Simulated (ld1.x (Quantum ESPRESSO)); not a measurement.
# Chromium: generating and testing an ultrasoft potential

Do these settings give a usable potential? It is generated, then checked for transferability, scattering, ghosts and hardness.

Method: ld1.x (Quantum ESPRESSO) 7.5, PBE, scalar-relativistic.

### Step 1. Settings

Typed settings, in words:

```json
{
  "element": "chromium (Cr, Z = 24)",
  "type": "ultrasoft",
  "frozen core": "[Ne]",
  "valence charge": "14",
  "reference configuration": "3s2 3p6 3d5 4s1 4p0",
  "partial waves": "3s (bound): rcut 1.35, rcutus 1.45 bohr; 4s (bound): rcut 1.35, rcutus 1.45 bohr; 3p (bound): rcut 1.55, rcutus 1.65 bohr; 4p (bound, empty): rcut 1.55, rcutus 1.65 bohr; 3d (bound): rcut 0.90, rcutus 1.10 bohr; 3d channel at 0.35 Ry: rcut 0.90, rcutus 1.10 bohr; 4f channel at 0.35 Ry: rc 1.35 bohr",
  "local potential": "the f channel",
  "core correction": "not asked for",
  "augmentation charge": "PSQ, radius 1.05 bohr"
}
```

The nodes and maxima of the atom's own shells, from an earlier all-electron run, set the scale for the radii.

All-electron outer shells of the reference configuration (PBE, scalar-relativistic, ld1.x):

```tsv
shell	level (eV)	outermost node (bohr)	outermost maximum (bohr)
2s	-667.15	0.09	0.24
2p	-560.70	–	0.20
3s	-73.99	0.36	0.78
3p	-45.44	0.33	0.80
4s	-4.01	1.12	2.74
3d	-2.91	–	0.84
4p	-0.99	1.25	3.94
```

### Step 2. Generating the potential

File Cr.in:

```
 &input
   title='Cr', zed=24., rel=1, dft='PBE', iswitch=3,
   config='[Ar] 3d5 4s1 4p0 4f-2',
   nld=4, rlderiv=1.80, eminld=-7.0, emaxld=5.0, deld=0.02
 /
 &inputp
   pseudotype=3, tm=.true., lloc=3,
   nlcc=.false.,
   which_augfun='PSQ', rmatch_augfun=1.05,
   file_pseudopw='Cr.UPF', file_wfcaegen='ae.wfc', file_wfcncgen='nc.wfc', file_beta='beta', file_chi='chi', file_wfcusgen='us.wfc'
 /
7
3S  1  0   2.00   0.00  1.35  1.45  0.0
4S  2  0   1.00   0.00  1.35  1.45  0.0
3P  2  1   6.00   0.00  1.55  1.65  0.0
4P  3  1   0.00   0.00  1.55  1.65  0.0
3D  3  2   5.00   0.00  0.90  1.10  0.0
3D  3  2   0.00   0.35  0.90  1.10  0.0
4F  4  3  -2.00   0.35  1.35  1.35  0.0
 &test
   configts(1)='3s2 3p6 3d5 4s1 4p0'
 /
```

Launch:

```console
$ ld1.x < Cr.in > Cr.out
```

The output, Cr.out (without the banner and most projector matrices):

```text
     Program LD1 v.7.5
     --------------------------- All-electron run ----------------------------

     Cr
     scalar relativistic calculation

     atomic number is 24.00
     dft =PBE   lsd =0 sic =0 latt =0  beta=0.20 tr2=1.0E-14
     Exchange-correlation= PBE
                           (   1   4   3   4   0   0   0)
     mesh =1183 r(mesh) =  99.18097 a.u. xmin = -7.00 dx = 0.01250
     1 Ry =  13.60569312 eV, c = 137.03599908

     n l     nl                  e(Ry)          e(Ha)          e(eV)
     1 0     1S 1( 2.00)      -432.2430      -216.1215     -5880.9659
     2 0     2S 1( 2.00)       -49.0343       -24.5172      -667.1462
     2 1     2P 1( 6.00)       -41.2106       -20.6053      -560.6988
     3 0     3S 1( 2.00)        -5.4382        -2.7191       -73.9910
     3 1     3P 1( 6.00)        -3.3400        -1.6700       -45.4429
     3 2     3D 1( 5.00)        -0.2141        -0.1070        -2.9129
     4 0     4S 1( 1.00)        -0.2945        -0.1473        -4.0069
     4 1     4P 1( 0.00)        -0.0727        -0.0363        -0.9885

     final scf error:  2.9E-15 reached in  30 iterations

     Etot =   -2101.058399 Ry,   -1050.529200 Ha,  -28586.355814 eV

     Ekin =    2122.324354 Ry,    1061.162177 Ha,   28875.693865 eV
     Encl =   -5013.937674 Ry,   -2506.968837 Ha,  -68218.097330 eV
     Eh   =     887.776586 Ry,     443.888293 Ha,   12078.815786 eV
     Exc  =     -97.221665 Ry,     -48.610832 Ha,   -1322.768135 eV

     normalization and overlap integrals

     s(1S/1S) =  1.000000  <r> =   0.0636  <r2> =    0.0054  r(max) =   0.0417
     s(2S/2S) =  1.000000  <r> =   0.2931  <r2> =    0.1015  r(max) =   0.2428
     s(2P/2P) =  1.000000  <r> =   0.2598  <r2> =    0.0831  r(max) =   0.1988
     s(3S/3S) =  1.000000  <r> =   0.9019  <r2> =    0.9400  r(max) =   0.7764
     s(3P/3P) =  1.000000  <r> =   0.9660  <r2> =    1.1034  r(max) =   0.7961
     s(3D/3D) =  1.000000  <r> =   1.5165  <r2> =    3.3298  r(max) =   0.8369
     s(4S/4S) =  1.000000  <r> =   3.4357  <r2> =   13.7956  r(max) =   2.7441
     s(4P/4P) =  1.000000  <r> =   5.2574  <r2> =   33.3166  r(max) =   3.9430

     ------------------------ End of All-electron run ------------------------

     --------------------- Generating US pseudopotential ---------------------

      Generating local pot.: lloc=3, matching radius rcloc =   1.3500
      Wfc-us  3S rcutus= 1.451  Estimated cut-off energy=    25.51 Ry
      Wfc-us  4S rcutus= 1.451  Estimated cut-off energy=    51.65 Ry
      Wfc-us  3P rcutus= 1.644  Estimated cut-off energy=    31.29 Ry
      Wfc-us  4P rcutus= 1.644  Estimated cut-off energy=    58.72 Ry
      Wfc-us  3D rcutus= 1.102  Estimated cut-off energy=    92.72 Ry
      Wfc-us  3D rcutus= 1.102  Estimated cut-off energy=    94.53 Ry

     Q pseudized with Bessel functions
     Expected ecutrho=     390.9672 due to l1=  2   l2=  2

     ------------------- End of pseudopotential generation -------------------

     [... the all-electron block is printed once more ...]


     Computing logarithmic derivative in   1.80528
     Computing logarithmic derivative in   1.80528
     Computing the partial wave expansion
     R is outside the sphere for l=    0 j= 0.00
     R is outside the sphere for l=    0 j= 0.00
     R is outside the sphere for l=    1 j= 0.00
     R is outside the sphere for l=    1 j= 0.00
     R is outside the sphere for l=    2 j= 0.00
     R is outside the sphere for l=    2 j= 0.00
       no projector for channel:   3

     ---------------------- Testing the pseudopotential ----------------------

     Cr
     scalar relativistic calculation

     atomic number is 24.00   valence charge is 14.00
     dft =PBE   lsd =0 sic =0 latt =0  beta=0.20 tr2=1.0E-14
     mesh =1183 r(mesh) =  99.18097 xmin = -7.00 dx = 0.01250

     n l     nl             e AE (Ry)        e PS (Ry)    De AE-PS (Ry)
     1 0     3S   1( 2.00)       -5.43824       -5.43823       -0.00001
     2 1     3P   1( 6.00)       -3.33999       -3.33998       -0.00001
     3 2     3D   1( 5.00)       -0.21409       -0.21409       -0.00001
     2 0     4S   1( 1.00)       -0.29450       -0.29450       -0.00000
     3 1     4P   1( 0.00)       -0.07265       -0.07265       -0.00000

     eps = 5.5E-15  iter =  7

     Etot =   -2101.058399 Ry,   -1050.529200 Ha,  -28586.355814 eV
     Etotps =  -173.211930 Ry,     -86.605965 Ha,   -2356.668365 eV

     Ekin =      59.849178 Ry,      29.924589 Ha,     814.289549 eV
     Encl =    -395.463486 Ry,    -197.731743 Ha,   -5380.554832 eV
     Ehrt =     146.851276 Ry,      73.425638 Ha,    1998.013392 eV
     Ecxc =     -19.660418 Ry,      -9.830209 Ha,    -267.493610 eV
     Epseu=      35.211520 Ry,      17.605760 Ha,     479.077137 eV

     ---------------------- End of pseudopotential test ----------------------
```

It took 2.4 s on 1 thread of AMD EPYC 9R45, shared host. This counts the later configuration tests of the new file too.

Partial waves on a coarse radial grid (AE all-electron, PS pseudo):

```
r (bohr)    4p AE    4p PS
   0.082  -0.0609   0.0113
   0.165  -0.0867   0.0439
   0.248  -0.0526   0.0928
   0.330   0.0057   0.1498
   0.413   0.0641   0.2077
   0.495   0.1090   0.2569
   0.578   0.1379   0.2915
   0.660   0.1506   0.3065
   0.742   0.1497   0.3009
   0.825   0.1380   0.2758
   0.908   0.1184   0.2351
   0.990   0.0937   0.1849
   1.072   0.0655   0.1304
   1.155   0.0350   0.0759
   1.238   0.0036   0.0258
   1.320  -0.0275  -0.0176
   1.402  -0.0582  -0.0550
   1.485  -0.0883  -0.0878
   1.568  -0.1174  -0.1174
   1.650  -0.1448  -0.1448
   1.733  -0.1712  -0.1712
   1.815  -0.1959  -0.1959
   1.898  -0.2194  -0.2194
   1.980  -0.2413  -0.2413
   2.062  -0.2617  -0.2617
   2.145  -0.2811  -0.2811
```

### Step 3. Configuration tests

File Cr.test.in:

```
 &input
   title='Cr', zed=24., rel=1, dft='PBE', iswitch=2,
   config='[Ar] 3d5 4s1 4p0 4f-2'
 /
 &test
   file_pseudo='Cr.UPF', nconf=8,
   configts(1)='3s2 3p6 3d5 4s1 4p0',
   configts(2)='3s2 3p6 3d5 4s0 4p0',
   configts(3)='3s2 3p6 3d4 4s0 4p0',
   configts(4)='3s2 3p6 3d3 4s0 4p0',
   configts(5)='3s2 3p6 3d5.5 4s0.5 4p0',
   configts(6)='3s2 3p6 3d4 4s1 4p0',
   configts(7)='3s2 3p6 3d5 4s0 4p1',
   configts(8)='3s2 3p6 3d4 4s1 4p1'
 /
```

Launch:

```console
$ ld1.x < Cr.test.in > Cr.test.out
```

Cr.test.out, the pseudopotential blocks:

```text
     ---------------------- Testing the pseudopotential ----------------------

     Cr
     scalar relativistic calculation

     atomic number is 24.00   valence charge is 14.00
     dft =PBE   lsd =0 sic =0 latt =0  beta=0.20 tr2=1.0E-14
     mesh =1183 r(mesh) =  99.18097 xmin = -7.00 dx = 0.01250

     n l     nl             e AE (Ry)        e PS (Ry)    De AE-PS (Ry)
     1 0     3S   1( 2.00)       -5.43824       -5.43823       -0.00001
     2 1     3P   1( 6.00)       -3.33999       -3.33998       -0.00001
     3 2     3D   1( 5.00)       -0.21409       -0.21409       -0.00001
     2 0     4S   1( 1.00)       -0.29450       -0.29450       -0.00000
     3 1     4P   1( 0.00)       -0.07265       -0.07265       -0.00000

     eps = 5.5E-15  iter =  7

     Etot =   -2101.058399 Ry,   -1050.529200 Ha,  -28586.355814 eV
     Etotps =  -173.211930 Ry,     -86.605965 Ha,   -2356.668365 eV

     Ekin =      59.849178 Ry,      29.924589 Ha,     814.289549 eV
     Encl =    -395.463486 Ry,    -197.731743 Ha,   -5380.554832 eV
     Ehrt =     146.851276 Ry,      73.425638 Ha,    1998.013392 eV
     Ecxc =     -19.660418 Ry,      -9.830209 Ha,    -267.493610 eV
     Epseu=      35.211520 Ry,      17.605760 Ha,     479.077137 eV

     ---------------------- End of pseudopotential test ----------------------

     ---------------------- Testing the pseudopotential ----------------------

     Cr
     [...]
     n l     nl             e AE (Ry)        e PS (Ry)    De AE-PS (Ry)
     1 0     3S   1( 2.00)       -5.95220       -5.95232        0.00012
     2 1     3P   1( 6.00)       -3.85684       -3.85683       -0.00001
     3 2     3D   1( 5.00)       -0.72577       -0.72596        0.00019
     2 0     4S   1( 0.00)       -0.73147       -0.73124       -0.00022
     3 1     4P   1( 0.00)       -0.44104       -0.44088       -0.00016

     eps = 3.3E-15  iter = 13

     Etot =   -2100.551196 Ry,   -1050.275598 Ha,  -28579.454958 eV
     Etotps =  -172.704775 Ry,     -86.352387 Ha,   -2349.768165 eV
     dEtot_ae =       0.507204 Ry
     dEtot_ps =       0.507155 Ry,   Delta E=       0.000048 Ry

     [...]
     ---------------------- End of pseudopotential test ----------------------

     ---------------------- Testing the pseudopotential ----------------------

     Cr
     [...]
     n l     nl             e AE (Ry)        e PS (Ry)    De AE-PS (Ry)
     1 0     3S   1( 2.00)       -6.99316       -6.99236       -0.00081
     2 1     3P   1( 6.00)       -4.88474       -4.88409       -0.00066
     3 2     3D   1( 4.00)       -1.67988       -1.67893       -0.00095
     2 0     4S   1( 0.00)       -1.37009       -1.37024        0.00015
     3 1     4P   1( 0.00)       -0.98872       -0.98904        0.00032

     eps = 3.5E-15  iter = 12

     Etot =   -2099.371357 Ry,   -1049.685678 Ha,  -28563.402430 eV
     Etotps =  -171.525073 Ry,     -85.762536 Ha,   -2333.717505 eV
     dEtot_ae =       1.687043 Ry
     dEtot_ps =       1.686857 Ry,   Delta E=       0.000186 Ry

     [...]
     ---------------------- End of pseudopotential test ----------------------

     ---------------------- Testing the pseudopotential ----------------------

     Cr
     [...]
     n l     nl             e AE (Ry)        e PS (Ry)    De AE-PS (Ry)
     1 0     3S   1( 2.00)       -8.28423       -8.27728       -0.00695  !
     2 1     3P   1( 6.00)       -6.15492       -6.14910       -0.00582  !
     3 2     3D   1( 3.00)       -2.87533       -2.86820       -0.00713  !
     2 0     4S   1( 0.00)       -2.13084       -2.13124        0.00040
     3 1     4P   1( 0.00)       -1.66504       -1.66681        0.00177

     eps = 1.9E-15  iter = 14

     Etot =   -2097.111372 Ry,   -1048.555686 Ha,  -28532.653770 eV
     Etotps =  -169.268533 Ry,     -84.634266 Ha,   -2303.015710 eV
     dEtot_ae =       3.947027 Ry
     dEtot_ps =       3.943397 Ry,   Delta E=       0.003630 Ry

     [...]
     ---------------------- End of pseudopotential test ----------------------

     ---------------------- Testing the pseudopotential ----------------------

     Cr
     [...]
     n l     nl             e AE (Ry)        e PS (Ry)    De AE-PS (Ry)
     1 0     3S   1( 2.00)       -5.34104       -5.34089       -0.00016
     2 1     3P   1( 6.00)       -3.24635       -3.24608       -0.00027
     3 2     3D   1( 5.50)       -0.14274       -0.14286        0.00013
     2 0     4S   1( 0.50)       -0.27284       -0.27274       -0.00010
     3 1     4P   1( 0.00)       -0.06427       -0.06428        0.00001

     eps = 2.0E-15  iter = 17

     Etot =   -2101.005039 Ry,   -1050.502520 Ha,  -28585.629816 eV
     Etotps =  -173.158596 Ry,     -86.579298 Ha,   -2355.942718 eV
     dEtot_ae =       0.053360 Ry
     dEtot_ps =       0.053334 Ry,   Delta E=       0.000026 Ry

     [...]
     ---------------------- End of pseudopotential test ----------------------

     ---------------------- Testing the pseudopotential ----------------------

     Cr
     [...]
     n l     nl             e AE (Ry)        e PS (Ry)    De AE-PS (Ry)
     1 0     3S   1( 2.00)       -6.31195       -6.31108       -0.00088
     2 1     3P   1( 6.00)       -4.20377       -4.20322       -0.00055
     3 2     3D   1( 4.00)       -1.01463       -1.01340       -0.00124
     2 0     4S   1( 1.00)       -0.83821       -0.83840        0.00019
     3 1     4P   1( 0.00)       -0.51648       -0.51665        0.00017

     eps = 3.4E-15  iter = 14

     Etot =   -2100.471365 Ry,   -1050.235683 Ha,  -28578.368807 eV
     Etotps =  -172.625335 Ry,     -86.312668 Ha,   -2348.687335 eV
     dEtot_ae =       0.587034 Ry
     dEtot_ps =       0.586595 Ry,   Delta E=       0.000439 Ry

     [...]
     ---------------------- End of pseudopotential test ----------------------

     ---------------------- Testing the pseudopotential ----------------------

     Cr
     [...]
     n l     nl             e AE (Ry)        e PS (Ry)    De AE-PS (Ry)
     1 0     3S   1( 2.00)       -5.54083       -5.54088        0.00005
     2 1     3P   1( 6.00)       -3.44382       -3.44383        0.00002
     3 2     3D   1( 5.00)       -0.31390       -0.31399        0.00009
     2 0     4S   1( 0.00)       -0.36372       -0.36363       -0.00009
     3 1     4P   1( 1.00)       -0.12692       -0.12687       -0.00005

     eps = 4.6E-15  iter = 13

     Etot =   -2100.829013 Ry,   -1050.414507 Ha,  -28583.234855 eV
     Etotps =  -172.982536 Ry,     -86.491268 Ha,   -2353.547305 eV
     dEtot_ae =       0.229386 Ry
     dEtot_ps =       0.229394 Ry,   Delta E=      -0.000007 Ry

     [...]
     ---------------------- End of pseudopotential test ----------------------

     ---------------------- Testing the pseudopotential ----------------------

     Cr
     [...]
     n l     nl             e AE (Ry)        e PS (Ry)    De AE-PS (Ry)
     1 0     3S   1( 2.00)       -5.84193       -5.84085       -0.00108
     2 1     3P   1( 6.00)       -3.73309       -3.73244       -0.00065
     3 2     3D   1( 4.00)       -0.54691       -0.54546       -0.00145
     2 0     4S   1( 1.00)       -0.42770       -0.42782        0.00012
     3 1     4P   1( 1.00)       -0.15520       -0.15524        0.00004

     eps = 9.1E-16  iter = 12

     Etot =   -2100.800717 Ry,   -1050.400359 Ha,  -28582.849872 eV
     Etotps =  -172.954817 Ry,     -86.477408 Ha,   -2353.170164 eV
     dEtot_ae =       0.257682 Ry
     dEtot_ps =       0.257113 Ry,   Delta E=       0.000569 Ry

     [...]
     ---------------------- End of pseudopotential test ----------------------
```

Excitation and ionisation energies from 3s2 3p6 3d5 4s1 4p0, with the error of the potential.

| valence configuration | charge | ΔE all-electron (eV) | error AE − PS (meV) |
| --- | --- | --- | --- |
| 3s2 3p6 3d5 4s0 4p0 | +1 | 6.901 | +0.7 |
| 3s2 3p6 3d4 4s0 4p0 | +2 | 22.953 | +2.5 |
| 3s2 3p6 3d3 4s0 4p0 | +3 | 53.702 | +49 |
| 3s2 3p6 3d5.5 4s0.5 4p0 | 0 | 0.726 | +0.4 |
| 3s2 3p6 3d4 4s1 4p0 | +1 | 7.987 | +6.0 |
| 3s2 3p6 3d5 4s0 4p1 | 0 | 3.121 | -0.1 |
| 3s2 3p6 3d4 4s1 4p1 | 0 | 3.506 | +7.7 |

### Step 4. Scattering by logarithmic derivatives

Taken from the files of the generation run. The phase is arctan(r·u′/u) with u = r·R, unwrapped, with energies in Ry. A pole is an energy at which the radial function vanishes at the test radius. The pseudo phase is shifted by a multiple of π to meet the all-electron one at the reference energy. Levels narrower than the energy grid can be missing from the poles. Left out: p, where the overlap operator is not positive , so their phases aren't trusted. The last column is the largest difference on the grid between −1 and +1 Ry.

| channel | radius (bohr) | reference (Ry) | poles AE | poles PS | window around the reference with phases within 0.05 rad (Ry) | largest difference near zero (rad) |
| --- | --- | --- | --- | --- | --- | --- |
| s | 1.80 | -0.29 | -5.13 | -5.13 | the whole range | 0.000 |
| d | 1.80 | -0.21 | 0.71 | 0.71 | the whole range | 0.000 |
| f | 1.80 | 0.35 | none | none | the whole range | 0.000 |

Phases (rad) along the scan:

```csv
E (Ry),s AE,s PS,d AE,d PS
-7.00,1.265,1.265,1.363,1.363
-6.48,1.193,1.193,1.355,1.355
-5.96,0.904,0.904,1.345,1.345
-5.44,-1.298,-1.298,1.334,1.334
-4.92,-1.641,-1.641,1.321,1.321
-4.40,-1.724,-1.724,1.306,1.306
-3.88,-1.768,-1.769,1.288,1.288
-3.36,-1.803,-1.803,1.264,1.264
-2.84,-1.835,-1.835,1.232,1.232
-2.32,-1.869,-1.869,1.187,1.187
-1.80,-1.907,-1.907,1.115,1.115
-1.28,-1.954,-1.954,0.973,0.973
-0.76,-2.014,-2.014,0.567,0.567
-0.24,-2.097,-2.097,-0.712,-0.712
0.28,-2.219,-2.219,-1.388,-1.388
0.80,-2.411,-2.412,-1.594,-1.595
1.32,-2.728,-2.730,-1.702,-1.702
1.84,-3.201,-3.205,-1.782,-1.782
2.36,-3.691,-3.697,-1.857,-1.858
2.88,-4.032,-4.038,-1.945,-1.946
3.40,-4.238,-4.244,-2.062,-2.063
3.92,-4.368,-4.374,-2.244,-2.247
4.44,-4.455,-4.461,-2.565,-2.571
4.96,-4.516,-4.523,-3.112,-3.121
```

### Step 5. Plane-wave convergence, by spherical Bessel functions

A separate test, outside the generator: the pseudo-atom's Hamiltonian at the reference potential is diagonalised in spherical Bessel functions j_l(qr) that vanish at 20 bohr, with q² up to the cutoff.

No cutoffs are read. The overlap operator is not positive in p (lowest eigenvalue -0.316), so the test is not defined there. The ghost test is not conclusive.

### Step 6. Results

| quantity | value |
| --- | --- |
| cutoffs | not determined |
| bound ghosts | not determined |
| largest test error (AE − PS) | +49 meV, for 3s2 3p6 3d3 4s0 4p0 |
| largest phase difference near zero energy, channels read | 0.000 rad |
| lowest eigenvalue of the overlap (Bessel basis) | -0.316 (p) |
| density cutoff estimated by the generator | 391 Ry |

The overlap operator is not positive definite in p, so a plane-wave run would break down once the basis is large enough. By total energies transferability is fair: the largest error is 49 meV on 53.7 eV, for 3s2 3p6 3d3 4s0 4p0. That test lies far up in energy; among those under 40 eV, nearer to bonding, the largest error is 7.7 meV. No cutoffs are read. Ghosts could not be judged. Near zero energy the phases of the channels with partial waves that could be evaluated agree within 0.001 rad. All of this concerns the isolated atom, not yet a solid.
